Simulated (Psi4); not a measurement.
**B3LYP/6-31G(d) (spherical functions) run of BBr2F (dibromofluoroborane)**

Aim: the vertical singlet–triplet gap of BBr2F (dibromofluoroborane) at B3LYP/6-31G* (spherical functions), from 2 runs. 

The calculation is run with Psi4 1.11.

## 1. Starting point

BBr2F has 4 atoms, charge 0, and is taken as a singlet. As SMILES, `FB(Br)Br`. The shape is that of a PBE0-D4/def2-TZVP optimisation.

Bond lengths: F1–B2 1.307 Å, B2–Br3 1.901 Å, B2–Br4 1.901 Å. Angles: F1–B2–Br3 119.1°, F1–B2–Br4 119.1°, Br3–B2–Br4 121.7°.

## 2. A single-point energy at B3LYP/6-31G(d) (spherical functions)

The input, job.json:

```json
{
  "schema_name": "qcschema_input",
  "schema_version": 1,
  "molecule": {
    "schema_name": "qcschema_molecule",
    "schema_version": 2,
    "symbols": ["F", "B", "Br", "Br"],
    "geometry": [2.48791893, 0.88053679, 0.68855951, 0.23425045, 0.08271331, 0.06455304, -0.91281331, -3.07915754, 1.32554839, -1.80935607, 2.11590744, -2.07866094],
    "molecular_charge": 0,
    "molecular_multiplicity": 1,
    "fix_symmetry": "c1",
    "fix_com": true,
    "fix_orientation": true
  },
  "driver": "energy",
  "model": {
    "method": "b3lyp",
    "basis": "6-31G*"
  },
  "keywords": {
    "puream": true,
    "e_convergence": 1e-09,
    "d_convergence": 1e-08,
    "scf_type": "pk",
    "dft_radial_points": 99,
    "dft_spherical_points": 590,
    "scf_properties": ["LOWDIN_CHARGES", "QUADRUPOLE", "MULLIKEN_CHARGES"]
  }
}
```

Command:

```
$ psi4 --qcschema job.json -n 1 --memory 2200MB
```

stdout, shortened:

```text
[...]
  Running in c1 symmetry.
[...]
  Nuclear repulsion =  430.663016925350576
[...]
  Multiplicity = 1
[...]
  Nalpha       = 42
  Nbeta        = 42
[...]
    Number of basis functions: 92
[...]
   @RKS iter   1: -5271.97942591788978   -2.43369e+00   2.23795e-02 ADIIS/DIIS
[...]
   @RKS iter  11: -5272.56450766761282   -1.81899e-12   1.48959e-09 DIIS
[...]
    Orbital Energies [Eh]
    ---------------------
    Doubly Occupied:
       1A   -482.836817     2A   -482.836808     3A    -62.533219
       4A    -62.533203     5A    -56.351563     6A    -56.351561
       7A    -56.349573     8A    -56.349570     9A    -56.348902
      10A    -56.348900    11A    -24.742468    12A     -8.730594
      13A     -8.730586    14A     -6.907879    15A     -6.557839
      16A     -6.557837    17A     -6.550206    18A     -6.550202
      19A     -6.548019    20A     -6.548016    21A     -2.652719
      22A     -2.652717    23A     -2.650701    24A     -2.650675
      25A     -2.649001    26A     -2.648986    27A     -2.642907
      28A     -2.642904    29A     -2.642809    30A     -2.642806
      31A     -1.255689    32A     -0.826241    33A     -0.799561
      34A     -0.585531    35A     -0.504435    36A     -0.496193
[...]
  @RKS Final Energy: -5272.56450766761282
   => Energetics <=
    Nuclear Repulsion Energy =            430.6630169253505755
    One-Electron Energy =               -8194.2650314717830042
    Two-Electron Energy =                2649.6875826125960884
    DFT Exchange-Correlation Energy =    -158.6500757337765606
    Empirical Dispersion Energy =           0.0000000000000000
    VV10 Nonlocal Energy =                  0.0000000000000000
    Total Energy =                      -5272.5645076676128156
[...]
 Multipole Moments:
 ------------------------------------------------------------------------------------
     Multipole            Electronic (a.u.)      Nuclear  (a.u.)        Total (a.u.)
 ------------------------------------------------------------------------------------
 L = 1.  Multiply by 2.5417464519 to convert [e a0] to [Debye]
 Dipole X            :         71.7106716          -71.7134057           -0.0027340
 Dipole Y            :         25.3742671          -25.3753558           -0.0010887
 Dipole Z            :         19.8382656          -19.8391385           -0.0008729
 Magnitude           :                                                    0.0030696
 L = 2.  Multiply by 1.3450342976 to convert [e a0^2] to [Debye ang]
 Quadrupole XX       :       -234.8738871          199.7269452          -35.1469419
 Quadrupole XY       :         15.4461203          -15.8074740           -0.3613537
[...]
  Mulliken Charges: (a.u.)
   Center  Symbol    Alpha    Beta     Spin     Total
       1     F     4.59554  4.59554  0.00000 -0.19108
       2     B     2.28709  2.28709  0.00000  0.42583
       3    BR    17.55868 17.55868  0.00000 -0.11737
       4    BR    17.55869 17.55869  0.00000 -0.11738
   Total alpha = 42.00000, Total beta = 42.00000, Total charge = -0.00000
  Lowdin Charges: (a.u.)
   Center  Symbol    Alpha    Beta     Spin     Total
       1     F     4.47892  4.47892  0.00000  0.04217
       2     B     2.58915  2.58915  0.00000 -0.17830
[...]
```

The result, in JSON:

```text
{
 "driver": "energy",
 "model": {
  "method": "b3lyp",
  "basis": "6-31G*"
 },
 "success": true,
 "return_result": -5272.564507667613,
 "properties": {
  "calcinfo_nbasis": 92,
  "calcinfo_nmo": 92,
  "calcinfo_nalpha": 42,
  "calcinfo_nbeta": 42,
  "calcinfo_natom": 4,
  "nuclear_repulsion_energy": 430.6630169253506,
  "return_energy": -5272.564507667613,
  "scf_one_electron_energy": -8194.265031471783,
  "scf_two_electron_energy": 2649.687582612596,
  "scf_xc_energy": -158.65007573377656,
  "scf_dipole_moment": [-0.002734049054410548, -0.001088706139370288, -0.0008728707114400436],
  "scf_total_energy": -5272.564507667613,
  "scf_iterations": 11
 }
}
```

Wall time 12 s (1 thread of AMD EPYC 7R43 (Zen 3), shared host); peak memory 0.74 GiB.

## 3. The triplet

The input, bbr2f.xyz:

```xyz
4
BBr2F
F      1.316550     0.465960     0.364370
B      0.123960     0.043770     0.034160
Br    -0.483040    -1.629420     0.701450
Br    -0.957470     1.119690    -1.099980
```

The input, run.py:

```python
import numpy as np
from ase.calculators.psi4 import Psi4
from ase.io import read

a = read('bbr2f.xyz')
calc = Psi4(atoms=a, method='b3lyp', basis='6-31G*', memory='2200MB', num_threads=1, charge=0, multiplicity=3, label='psi4-calc', reference='uks')
calc.psi4.set_options({'puream': True, 'e_convergence': 1e-09, 'd_convergence': 1e-08, 'scf_type': 'pk', 'dft_radial_points': 99, 'dft_spherical_points': 590, 'maxiter': 100})
a.calc = calc

print(f'energy: {a.get_potential_energy():.6f} eV')
```

Command:

```
$ python run.py
```

psi4-calc.dat, shortened:

```text
[...]
  Running in c1 symmetry.
[...]
  Nuclear repulsion =  430.663016420337158
[...]
  Multiplicity = 3
[...]
  Nalpha       = 43
  Nbeta        = 41
[...]
    Number of basis functions: 92
[...]
   @UKS iter   1: -5271.83354382963898   -2.28781e+00   2.17896e-02 DIIS/ADIIS
[...]
   @UKS iter  14: -5272.35266060417871   -7.27596e-12   5.49954e-09 DIIS
[...]
   @S^2 Observed:                2.005319868E+00
[...]
  @UKS Final Energy: -5272.35266060417871
   => Energetics <=
    Nuclear Repulsion Energy =            430.6630164203371578
    One-Electron Energy =               -8192.9425392541779729
    Two-Electron Energy =                2648.5813148094653116
    DFT Exchange-Correlation Energy =    -158.6544525798030634
    Empirical Dispersion Energy =           0.0000000000000000
    VV10 Nonlocal Energy =                  0.0000000000000000
    Total Energy =                      -5272.3526606041787090
[...]
 Multipole Moments:
 ------------------------------------------------------------------------------------
     Multipole            Electronic (a.u.)      Nuclear  (a.u.)        Total (a.u.)
 ------------------------------------------------------------------------------------
 L = 1.  Multiply by 2.5417464519 to convert [e a0] to [Debye]
 Dipole X            :         -2.6299344            2.0637667           -0.5661677
 Dipole Y            :         -0.9305328            0.7303475           -0.2001853
 Dipole Z            :         -0.7274715            0.5710683           -0.1564032
 Magnitude           :                                                    0.6205498
[...]
```

On the terminal:

```text
energy: -143468.023504 eV
```

It took 20 s on 1 thread of AMD EPYC 7R43 (Zen 3), shared host; peak memory 0.78 GiB.

## 4. Results

At B3LYP/6-31G* (spherical functions):

| quantity | value |
| --- | --- |
| singlet: total energy | -5272.56451 Eh |
| singlet: dipole moment | 0.01 D |
| singlet: HOMO energy | -8.24 eV |
| singlet: LUMO energy | -1.31 eV |
| singlet: HOMO–LUMO gap | 6.94 eV |
| triplet: total energy | -5272.35266 Eh |
| triplet: dipole moment | 1.58 D |
| triplet: HOMO energy (highest over α and β) | -2.51 eV |
| triplet: ⟨S²⟩ | 2.005 |
| vertical energy of the triplet above the singlet | 5.765 eV |

In words: At this shape the triplet lies 5.76 eV (556 kJ/mol) above the singlet.
